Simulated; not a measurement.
**SiGeS3: properties of a relaxed candidate**

Aim: for this structure of SiGeS3, get its elastic tensor, locate the band edges and the effective masses and see how the gap depends on the level of theory.

Program: an electronic-structure code. Level of theory: DFT PBE, scalar-relativistic, plane waves, PAW, unless a step names another level. These are calculated values, not measurements.

1 further run of the same task is left out (set aside as unsound or not needed). Runs told in other sessions of the task aren't counted.

### Step 1. The starting structure

The structure is orthorhombic, space group Amm2 (No. 38). The conventional cell has a = 3.406 Å, b = 6.515 Å, c = 12.908 Å, α = 90.00°, β = 90.00°, γ = 90.00°. Around Si (site symmetry mm2) lie 4 S at 2.13 to 2.19 Å. Ge (site symmetry mm2) has 4 S at 2.59 Å in its first shell of neighbours. Around S (site symmetry mm2) lie 2 Si at 2.19 Å. S (site symmetry m) is surrounded by 1 Si at 2.13 Å and 2 Ge at 2.59 Å.

Coordinates:

```xyz
5
Lattice="3.4057 0.0000 0.0000 0.0000 3.2577 6.4539 0.0000 -3.2577 6.4539" Properties=species:S:1:pos:R:3 pbc="T T T"
Si    0.0000    0.0000    0.7797
Ge    1.7029    0.0000    7.2726
S     1.7029    0.0000   12.3156
S     0.0000    1.5282    8.4809
S     0.0000   -1.5282    8.4809
```

The cell was relaxed beforehand at this level, from a database cell with other species swapped in; it is a trial structure. At a tolerance of 0.02 Å it has space group Amm2 (No. 38); it has 28.64 Å³/atom, an uncorrected energy of -0.44 eV/atom over the elements and, on its mesh, gap 1.67 eV.

### Step 2. Strained cells: the elastic tensor

input.yaml reads:

```yaml
crystal:
  lattice:
    - [3.4039335727, 0.0, 0.0]
    - [0.0, 3.2575400118, 6.4810188758]
    - [0.0, -3.2575400118, 6.4810188758]
  atoms:
    - { symbol: Si, position: [0.0, 0.0604647499, 0.0604647499] }
    - { symbol: Ge, position: [0.5, 0.5634547074, 0.5634547074] }
    - { symbol: S, position: [0.5, 0.9545590537, 0.9545590537] }
    - { symbol: S, position: [0.0, 0.891365981, 0.4221554679] }
    - { symbol: S, position: [0.0, 0.4221554679, 0.891365981] }
basis:
  ecutwfc: 420
kpoints:
  mp_grid: { grid: [8, 6, 6] }
hamiltonian:
  xc: pbe
scf:
  occupations: { method: fixed }
output:
  forces: true
  stress: true
  eigenvalues: true
  polarization: {}
elastic:
  mode: relaxed_ion
  stencil: two_point
```

Started as:

```console
$ dft run input.yaml --threads 1 --pin off --max-ram 2560MiB --backend cpu --events-out ev --progress --plain --runs-dir out
```

The program printed:

```text
Warning: RAYON_NUM_THREADS=1 ignored (pool sized by the plan → 1); use --threads N
Engine: dft, x86_64-unknown-linux-gnu
Pseudopotentials: kind: paw
Pseudopotential: Si, paw, valence charge 4, recommended cutoff 420 eV (normal), Si.paw
Pseudopotential: Ge, paw, valence charge 14, recommended cutoff 420 eV (normal), Ge.paw
Pseudopotential: S, paw, valence charge 6, recommended cutoff 420 eV (normal), S.paw
Functional definition: PBE
  parameter kappa = 0.804
  parameter beta = 0.06672455060314922
  exchange = pbe_x(kappa = kappa, mu = beta*pi^2/3)
  correlation = pbe_c(beta = beta)
Crystal: 5 atoms, lattice volume = 143.729 Å³
Basis set: ecut = 420 eV, 2813 PW (Γ), exchange–correlation on 48×100×100 points (8 copies of the dense FFT grid, shifted against one another)
Bands: 23, of which v1, the nominal top of the filled ones, is band 18 counted from 1 (17 counted from 0)
Symmetry: 4 space group operations
Space group: Amm2 (ITA 38), of the structure as read, at distance tolerance 5.2e-5 Å
k-points: 65 of 288 (time reversal used)
Non-local potential: Si, projectors of the file, l = 0: 2, l = 1: 2, l = 2: 2
Non-local potential: Ge, projectors of the file, l = 0: 2, l = 1: 2, l = 2: 3, l = 3: 1
Non-local potential: S, projectors of the file, l = 0: 2, l = 1: 2, l = 2: 2
PAW form: soft (Blöchl's): semilocal exchange-correlation on the pseudo side does not see the compensation charge
PAW one-centre angular grid: Si, 110 points (default); XC on 64 Gauss nodes
PAW one-centre angular grid: Ge, 590 points (default); XC on 64 Gauss nodes
PAW one-centre angular grid: S, 110 points (default); XC on 64 Gauss nodes
Initial density: superposition of atomic densities (neutral atoms: chi_scale 0, normalization atom), corrected by the library's trained network
Initial wavefunctions: pseudopotential atomic-orbital guess
Functional: x = pbe(κ = 0.804, μ = 0.2195149727645171), c = pbe(β = 0.06672455060314922)
SCF iter   1: F=—  HF=-7639.188624 eV  |F-HF|=—  |Δ(HF+E_count)|=         —  Δρ=2.34e-3  dr2=2.66e-2  ethr=1.77e-3  ⟨swp⟩=5.0  Hψ=6529  notcnv=0  defer=182
preconditioner: auto → Resta (q_TF=auto, 2.166 Å⁻¹)  ε∞=3.9  [insulator: Δε(μ)=1.723 eV  Ē_g=9.304 eV  n_scr=32 (ndim 8)  ℏωp=15.8 eV  f_vac=0.217  ε∞_Penn≈3.9]
SCF iter   2: F=—  HF=-7639.183295 eV  |F-HF|=—  |Δ(HF+E_count)|=   5.33e-3  Δρ=1.00e-3  dr2=2.90e-3  ethr=7.39e-5  ⟨swp⟩=2.2  Hψ=2438  notcnv=0  defer=195
SCF iter   3: F=—  HF=-7639.183396 eV  |F-HF|=—  |Δ(HF+E_count)|=   1.02e-4  Δρ=4.21e-4  dr2=5.77e-4  ethr=8.06e-6  ⟨swp⟩=2.0  Hψ=1924  notcnv=0  defer=195
SCF iter   4: F=—  HF=-7639.183524 eV  |F-HF|=—  |Δ(HF+E_count)|=   1.28e-4  Δρ=1.23e-4  dr2=6.69e-5  ethr=1.60e-6  ⟨swp⟩=2.0  Hψ=2059  notcnv=0  defer=195
SCF iter   5: F=—  HF=-7639.183693 eV  |F-HF|=—  |Δ(HF+E_count)|=   1.69e-4  Δρ=4.96e-5  dr2=8.39e-6  ethr=1.86e-7  ⟨swp⟩=2.1  Hψ=1921  notcnv=0  defer=126
SCF iter   6: F=—  HF=-7639.183699 eV  |F-HF|=—  |Δ(HF+E_count)|=   5.34e-6  Δρ=1.49e-5  dr2=5.80e-7  ethr=2.33e-8  ⟨swp⟩=2.0  Hψ=2017  notcnv=0  defer=83
SCF iter   7: F=—  HF=-7639.183701 eV  |F-HF|=—  |Δ(HF+E_count)|=   2.22e-6  Δρ=3.98e-6  dr2=6.29e-8  ethr=1.61e-9  ⟨swp⟩=2.0  Hψ=2094  notcnv=0  defer=70
SCF iter   8: F=—  HF=-7639.183701 eV  |F-HF|=—  |Δ(HF+E_count)|=   4.07e-8  Δρ=1.56e-6  dr2=8.98e-9  ethr=1.75e-10  ⟨swp⟩=2.0  Hψ=2052  notcnv=0  defer=70
SCF iter   9: F=—  HF=-7639.183701 eV  |F-HF|=—  |Δ(HF+E_count)|=   2.91e-9  Δρ=4.67e-7  dr2=6.32e-10  ethr=2.49e-11  ⟨swp⟩=2.0  Hψ=2045  notcnv=0  defer=70
SCF iter  10: F=—  HF=-7639.183701 eV  |F-HF|=—  |Δ(HF+E_count)|=  7.73e-10  Δρ=1.86e-7  dr2=7.89e-11  ethr=1.76e-12  ⟨swp⟩=2.0  Hψ=2587  notcnv=0  defer=70
SCF iter  11: F=—  HF=-7639.183701 eV  |F-HF|=—  |Δ(HF+E_count)|=  1.82e-11  Δρ=7.98e-8  dr2=9.51e-12  ethr=2.19e-13 (applied; sched 1.00e-12)  ⟨swp⟩=2.0  Hψ=2600  notcnv=0  defer=70
SCF iter  12: F=—  HF=-7639.183701 eV  |F-HF|=—  |Δ(HF+E_count)|=  1.82e-12  Δρ=2.17e-8  dr2=1.23e-12  ethr=2.64e-14 (applied; sched 1.00e-12)  ⟨swp⟩=2.0  Hψ=2570  notcnv=0  defer=70
SCF iter  13: F=—  HF=-7639.183701 eV  |F-HF|=—  |Δ(HF+E_count)|=  1.82e-12  Δρ=8.82e-9  dr2=1.94e-13  ethr=3.41e-15 (applied; sched 1.00e-12)  ⟨swp⟩=3.0  Hψ=2592  notcnv=0  defer=70
SCF iter  14: F=-7639.183701 eV  HF=-7639.183701 eV  |F-HF|=1.82e-12  |Δ(HF+E_count)|=  2.73e-12  Δρ=2.40e-9  dr2=1.37e-14  ethr=1.00e-12  ⟨swp⟩=10.8  Hψ=7782  notcnv=0
SCF 1 converged in 14 iterations: F = -7639.183701 eV  dr2 = 1.37e-14
relax step   1: F+E_penalty+E_count = -7639.18370106 eV  Δ(F+E_penalty+E_count) = +0.000e0 eV  max|allowed force component| = 3.030e-4 eV/Å  Δτ_max = 0.0000 Å  (14 SCF iters, accepted)
[... from here on, the SCF cycles and remarks between the steps are left out ...]
relax step   2: F+E_penalty+E_count = -7639.18370107 eV  Δ(F+E_penalty+E_count) = -1.339e-8 eV  max|allowed force component| = 9.589e-5 eV/Å  Δτ_max = 0.0001 Å  (10 SCF iters, accepted)
relax step   3: F+E_penalty+E_count = -7639.18370107 eV  Δ(F+E_penalty+E_count) = -2.025e-9 eV  max|allowed force component| = 1.810e-5 eV/Å  Δτ_max = 0.0000 Å  (7 SCF iters, accepted)
relax step   1: F+E_penalty+E_count = -7639.18349156 eV  Δ(F+E_penalty+E_count) = +0.000e0 eV  max|allowed force component| = 2.325e-2 eV/Å  Δτ_max = 0.0000 Å  (12 SCF iters, accepted)
relax step   2: F+E_penalty+E_count = -7639.18352409 eV  Δ(F+E_penalty+E_count) = -3.253e-5 eV  max|allowed force component| = 7.255e-3 eV/Å  Δτ_max = 0.0013 Å  (10 SCF iters, accepted)
relax step   3: F+E_penalty+E_count = -7639.18352634 eV  Δ(F+E_penalty+E_count) = -2.257e-6 eV  max|allowed force component| = 5.560e-4 eV/Å  Δτ_max = 0.0006 Å  (9 SCF iters, accepted)
relax step   4: F+E_penalty+E_count = -7639.18352643 eV  Δ(F+E_penalty+E_count) = -8.896e-8 eV  max|allowed force component| = 1.077e-4 eV/Å  Δτ_max = 0.0002 Å  (9 SCF iters, accepted)
relax step   5: F+E_penalty+E_count = -7639.18352643 eV  Δ(F+E_penalty+E_count) = -8.058e-10 eV  max|allowed force component| = 1.635e-5 eV/Å  Δτ_max = 0.0000 Å  (7 SCF iters, accepted)
relax step   1: F+E_penalty+E_count = -7639.18349390 eV  Δ(F+E_penalty+E_count) = +0.000e0 eV  max|allowed force component| = 2.285e-2 eV/Å  Δτ_max = 0.0000 Å  (13 SCF iters, accepted)
relax step   2: F+E_penalty+E_count = -7639.18352596 eV  Δ(F+E_penalty+E_count) = -3.205e-5 eV  max|allowed force component| = 7.191e-3 eV/Å  Δτ_max = 0.0013 Å  (10 SCF iters, accepted)
relax step   3: F+E_penalty+E_count = -7639.18352834 eV  Δ(F+E_penalty+E_count) = -2.387e-6 eV  max|allowed force component| = 5.717e-4 eV/Å  Δτ_max = 0.0006 Å  (9 SCF iters, accepted)
relax step   4: F+E_penalty+E_count = -7639.18352844 eV  Δ(F+E_penalty+E_count) = -9.474e-8 eV  max|allowed force component| = 1.088e-4 eV/Å  Δτ_max = 0.0002 Å  (9 SCF iters, accepted)
relax step   5: F+E_penalty+E_count = -7639.18352844 eV  Δ(F+E_penalty+E_count) = -8.167e-10 eV  max|allowed force component| = 1.790e-5 eV/Å  Δτ_max = 0.0000 Å  (6 SCF iters, accepted)
relax step   1: F+E_penalty+E_count = -7639.18345618 eV  Δ(F+E_penalty+E_count) = +0.000e0 eV  max|allowed force component| = 2.805e-2 eV/Å  Δτ_max = 0.0000 Å  (13 SCF iters, accepted)
relax step   2: F+E_penalty+E_count = -7639.18350096 eV  Δ(F+E_penalty+E_count) = -4.477e-5 eV  max|allowed force component| = 5.829e-3 eV/Å  Δτ_max = 0.0013 Å  (10 SCF iters, accepted)
relax step   3: F+E_penalty+E_count = -7639.18350446 eV  Δ(F+E_penalty+E_count) = -3.501e-6 eV  max|allowed force component| = 1.931e-3 eV/Å  Δτ_max = 0.0008 Å  (10 SCF iters, accepted)
relax step   4: F+E_penalty+E_count = -7639.18350471 eV  Δ(F+E_penalty+E_count) = -2.498e-7 eV  max|allowed force component| = 7.751e-5 eV/Å  Δτ_max = 0.0002 Å  (8 SCF iters, accepted)
relax step   5: F+E_penalty+E_count = -7639.18350471 eV  Δ(F+E_penalty+E_count) = -6.639e-10 eV  max|allowed force component| = 2.135e-7 eV/Å  Δτ_max = 0.0000 Å  (7 SCF iters, accepted)
relax step   1: F+E_penalty+E_count = -7639.18345942 eV  Δ(F+E_penalty+E_count) = +0.000e0 eV  max|allowed force component| = 2.757e-2 eV/Å  Δτ_max = 0.0000 Å  (13 SCF iters, accepted)
relax step   2: F+E_penalty+E_count = -7639.18350340 eV  Δ(F+E_penalty+E_count) = -4.398e-5 eV  max|allowed force component| = 5.960e-3 eV/Å  Δτ_max = 0.0013 Å  (11 SCF iters, accepted)
relax step   3: F+E_penalty+E_count = -7639.18350710 eV  Δ(F+E_penalty+E_count) = -3.704e-6 eV  max|allowed force component| = 1.937e-3 eV/Å  Δτ_max = 0.0009 Å  (10 SCF iters, accepted)
relax step   4: F+E_penalty+E_count = -7639.18350737 eV  Δ(F+E_penalty+E_count) = -2.689e-7 eV  max|allowed force component| = 5.706e-5 eV/Å  Δτ_max = 0.0002 Å  (8 SCF iters, accepted)
relax step   5: F+E_penalty+E_count = -7639.18350737 eV  Δ(F+E_penalty+E_count) = -3.593e-10 eV  max|allowed force component| = 1.236e-7 eV/Å  Δτ_max = 0.0000 Å  (6 SCF iters, accepted)
relax step   1: F+E_penalty+E_count = -7639.18358129 eV  Δ(F+E_penalty+E_count) = +0.000e0 eV  max|allowed force component| = 3.790e-2 eV/Å  Δτ_max = 0.0000 Å  (13 SCF iters, accepted)
relax step   2: F+E_penalty+E_count = -7639.18369116 eV  Δ(F+E_penalty+E_count) = -1.099e-4 eV  max|allowed force component| = 7.560e-3 eV/Å  Δτ_max = 0.0026 Å  (10 SCF iters, accepted)
relax step   3: F+E_penalty+E_count = -7639.18369634 eV  Δ(F+E_penalty+E_count) = -5.182e-6 eV  max|allowed force component| = 1.027e-3 eV/Å  Δτ_max = 0.0012 Å  (10 SCF iters, accepted)
relax step   4: F+E_penalty+E_count = -7639.18369651 eV  Δ(F+E_penalty+E_count) = -1.632e-7 eV  max|allowed force component| = 1.628e-3 eV/Å  Δτ_max = 0.0003 Å  (9 SCF iters, accepted)
relax step   5: F+E_penalty+E_count = -7639.18369658 eV  Δ(F+E_penalty+E_count) = -7.524e-8 eV  max|allowed force component| = 2.934e-4 eV/Å  Δτ_max = 0.0001 Å  (8 SCF iters, accepted)
relax step   6: F+E_penalty+E_count = -7639.18369658 eV  Δ(F+E_penalty+E_count) = -2.069e-9 eV  max|allowed force component| = 6.133e-5 eV/Å  Δτ_max = 0.0000 Å  (7 SCF iters, accepted)
relax step   7: F+E_penalty+E_count = -7639.18369658 eV  Δ(F+E_penalty+E_count) = -1.282e-10 eV  max|allowed force component| = 3.438e-7 eV/Å  Δτ_max = 0.0000 Å  (6 SCF iters, accepted)
relax step   1: F+E_penalty+E_count = -7639.18358207 eV  Δ(F+E_penalty+E_count) = +0.000e0 eV  max|allowed force component| = 3.776e-2 eV/Å  Δτ_max = 0.0000 Å  (13 SCF iters, accepted)
relax step   2: F+E_penalty+E_count = -7639.18369150 eV  Δ(F+E_penalty+E_count) = -1.094e-4 eV  max|allowed force component| = 7.743e-3 eV/Å  Δτ_max = 0.0026 Å  (10 SCF iters, accepted)
relax step   3: F+E_penalty+E_count = -7639.18369691 eV  Δ(F+E_penalty+E_count) = -5.411e-6 eV  max|allowed force component| = 1.065e-3 eV/Å  Δτ_max = 0.0012 Å  (10 SCF iters, accepted)
relax step   4: F+E_penalty+E_count = -7639.18369709 eV  Δ(F+E_penalty+E_count) = -1.713e-7 eV  max|allowed force component| = 1.611e-3 eV/Å  Δτ_max = 0.0003 Å  (9 SCF iters, accepted)
relax step   5: F+E_penalty+E_count = -7639.18369716 eV  Δ(F+E_penalty+E_count) = -7.654e-8 eV  max|allowed force component| = 2.994e-4 eV/Å  Δτ_max = 0.0001 Å  (8 SCF iters, accepted)
relax step   6: F+E_penalty+E_count = -7639.18369716 eV  Δ(F+E_penalty+E_count) = -2.105e-9 eV  max|allowed force component| = 6.636e-5 eV/Å  Δτ_max = 0.0000 Å  (7 SCF iters, accepted)
relax step   7: F+E_penalty+E_count = -7639.18369716 eV  Δ(F+E_penalty+E_count) = -1.437e-10 eV  max|allowed force component| = 2.867e-7 eV/Å  Δτ_max = 0.0000 Å  (6 SCF iters, accepted)
relax step   1: F+E_penalty+E_count = -7639.18363169 eV  Δ(F+E_penalty+E_count) = +0.000e0 eV  max|allowed force component| = 2.247e-2 eV/Å  Δτ_max = 0.0000 Å  (12 SCF iters, accepted)
relax step   2: F+E_penalty+E_count = -7639.18368733 eV  Δ(F+E_penalty+E_count) = -5.564e-5 eV  max|allowed force component| = 1.526e-2 eV/Å  Δτ_max = 0.0032 Å  (10 SCF iters, accepted)
relax step   3: F+E_penalty+E_count = -7639.18369596 eV  Δ(F+E_penalty+E_count) = -8.626e-6 eV  max|allowed force component| = 3.995e-3 eV/Å  Δτ_max = 0.0008 Å  (10 SCF iters, accepted)
relax step   4: F+E_penalty+E_count = -7639.18365997 eV  Δ(F+E_penalty+E_count) = +3.599e-5 eV  max|allowed force component| = 2.658e-2 eV/Å  Δτ_max = 0.0046 Å  (11 SCF iters, rejected (line search))
SCF iter   1: F=—  HF=-7639.183561 eV  |F-HF|=—  |Δ(HF+E_count)|=         —  Δρ=1.54e-4  dr2=2.39e-5  ethr=8.91e-7  ⟨swp⟩=4.9  Hψ=7151  notcnv=0  defer=300
SCF iter   2: F=—  HF=-7639.183699 eV  |F-HF|=—  |Δ(HF+E_count)|=   1.38e-4  Δρ=7.93e-5  dr2=6.57e-6  ethr=6.64e-8  ⟨swp⟩=2.0  Hψ=3823  notcnv=0  defer=264
SCF iter   3: F=—  HF=-7639.183699 eV  |F-HF|=—  |Δ(HF+E_count)|=   3.72e-7  Δρ=1.13e-5  dr2=2.49e-7  ethr=1.82e-8  ⟨swp⟩=2.2  Hψ=3504  notcnv=0  defer=103
SCF iter   4: F=—  HF=-7639.183700 eV  |F-HF|=—  |Δ(HF+E_count)|=   4.01e-7  Δρ=3.74e-6  dr2=4.48e-8  ethr=6.93e-10  ⟨swp⟩=2.0  Hψ=3057  notcnv=0  defer=100
SCF iter   5: F=—  HF=-7639.183700 eV  |F-HF|=—  |Δ(HF+E_count)|=   8.29e-9  Δρ=1.37e-6  dr2=5.91e-9  ethr=1.24e-10  ⟨swp⟩=2.0  Hψ=2976  notcnv=0  defer=100
SCF iter   6: F=—  HF=-7639.183700 eV  |F-HF|=—  |Δ(HF+E_count)|=   3.32e-9  Δρ=3.50e-7  dr2=4.40e-10  ethr=1.64e-11  ⟨swp⟩=2.1  Hψ=3168  notcnv=0  defer=100
SCF iter   7: F=—  HF=-7639.183700 eV  |F-HF|=—  |Δ(HF+E_count)|=  2.47e-10  Δρ=1.64e-7  dr2=6.46e-11  ethr=1.22e-12  ⟨swp⟩=2.0  Hψ=4000  notcnv=0  defer=100
SCF iter   8: F=—  HF=-7639.183700 eV  |F-HF|=—  |Δ(HF+E_count)|=  1.82e-12  Δρ=6.79e-8  dr2=9.06e-12  ethr=1.79e-13 (applied; sched 1.00e-12)  ⟨swp⟩=2.0  Hψ=4000  notcnv=0  defer=100
SCF iter   9: F=—  HF=-7639.183700 eV  |F-HF|=—  |Δ(HF+E_count)|=  4.55e-12  Δρ=1.79e-8  dr2=9.82e-13  ethr=2.52e-14 (applied; sched 1.00e-12)  ⟨swp⟩=2.0  Hψ=3978  notcnv=0  defer=100
Step cancelled. What follows is not a result of the run: it is the report of the last solve that finished, which converged after 11 SCF iterations.
Free energy (F): -7639.183660 eV
Harris-Foulkes:  -7639.183660 eV  (|F-HF|=2.73e-12)
Internal energy: -7639.183660 eV  (E = F + TS)
E sigma→0 (E₀):  -7639.183660 eV
Fermi energy:    2.585840 eV
--- Per-component energies (eV) ---
  E_band       = -290.855253
  E_kinetic    = 470.523421
  E_local      = -4209.374692  (includes V_loc(G=0)·N_el)
  E_nonlocal   = 524.025203
  E_hartree    = 1808.169161
  E_xc         = -421.297594
  E_vxc        = -372.218583  (∫ρ·V_xc dr)
  E_paw        = -4328.022868  (= ΣΔE_a)
  E_vpaw       = -320.149224  (= ΣTr[D̂ρ^β])
  E_aug_tail   = 0.000298  (compensation charges beyond the density's cutoff)
  E_ewald      = -1483.206589
  E_smearing   = -0.000000  (= −TS)
  E_closure    = 0.000000  (closes the sum)
  Σ components = -7639.183660   (vs F -7639.183660, Δ=0.00e0)
--- Forces (eV/Å), atoms counted from 1 ---
  atom   1  Si     0.00000000     0.02657512    -0.00023445
  atom   2  Ge     0.00000000    -0.00387907    -0.00018239
  atom   3  S      0.00000000    -0.01020474    -0.00013587
  atom   4  S      0.00000000    -0.00625851     0.00401000
  atom   5  S      0.00000000    -0.00623280    -0.00345743
  max |Σ_I F_I| component: 1.41e-7 eV/Å
End of that report.
Error: SIGTERM received: cancelled by the caller after 9 completed SCF iterations
```

It took 34 min on 1 thread of Intel Xeon at 2.50GHz (Skylake/Cascade Lake), shared host.

Time ran out before the run ended; nothing from it is used below.

### Step 3. Seeking the band edges over the whole zone

input.yaml reads:

```yaml
crystal:
  lattice:
    - [3.4057237406, 0.0, 0.0]
    - [0.0, 3.2577394508, 6.4539483228]
    - [0.0, -3.2577394508, 6.4539483228]
  atoms:
    - { symbol: Si, position: [0.0, 0.0604012944, 0.0604012944] }
    - { symbol: Ge, position: [0.5, 0.563420295, 0.563420295] }
    - { symbol: S, position: [0.5, 0.954114454, 0.954114454] }
    - { symbol: S, position: [0.0, 0.891587335, 0.4224765815] }
    - { symbol: S, position: [0.0, 0.4224765815, 0.891587335] }
basis:
  ecutwfc: 420
kpoints:
  mp_grid: { grid: [8, 6, 6] }
  band_path: { path: [VBM, CBM], npoints: 2 }
hamiltonian:
  xc: pbe
scf:
  occupations: { method: gaussian, width: 0.02 }
output:
  forces: false
  stress: false
  eigenvalues: true
checkpoint:
  read: start.run
  write: ck
  compress: false
  write_wavefunctions: false
  write_every: 100000
```

Started as:

```console
$ dft run input.yaml --threads 1 --pin off --max-ram 2560MiB --backend cpu --events-out ev --progress --plain --runs-dir out
```

The program printed (excerpt; [...] marks lines left out):

```text
Warning: checkpoint.read: basis.xc_grid differs: saved 2, current 1 (points along each axis for each point of the dense box; where the key is left out runs that use forces, runs that use the stress, dielectric runs by a finite field, finite-displacement phonons, runs of [...]
Warning: RAYON_NUM_THREADS=1 ignored (pool sized by the plan → 1); use --threads N
[...]
[... 3 set-up lines as earlier in the session ...]
[...]
NSCF: frozen V_eff on 52 k-points
NSCF: frozen V_eff on 52 k-points
NSCF: frozen V_eff on 52 k-points
NSCF: frozen V_eff on 52 k-points
NSCF: frozen V_eff on 52 k-points
NSCF: frozen V_eff on 2 k-points
NSCF: frozen V_eff on 16 k-points
NSCF: frozen V_eff on 13 k-points
NSCF: frozen V_eff on 13 k-points
NSCF: frozen V_eff on 13 k-points
NSCF: frozen V_eff on 7 k-points
NSCF: frozen V_eff on 8 k-points
NSCF: frozen V_eff on 3 k-points
SCF converged after 3 iterations
Free energy (F): -7639.183851 eV
[...]
E sigma→0 (E₀):  -7639.183851 eV
Fermi energy:    3.446533 eV
[...]
--- Band table (eV; the first three rows and the last of 65) ---
[... band rows left out ...]
[...]
```

Wall time 91 s (1 thread of Intel Xeon at 2.50GHz (Skylake/Cascade Lake), shared host); peak memory 0.46 GiB.

start.run is the saved state of the run that this one goes on from.

(Continued in part 2 of 3.)
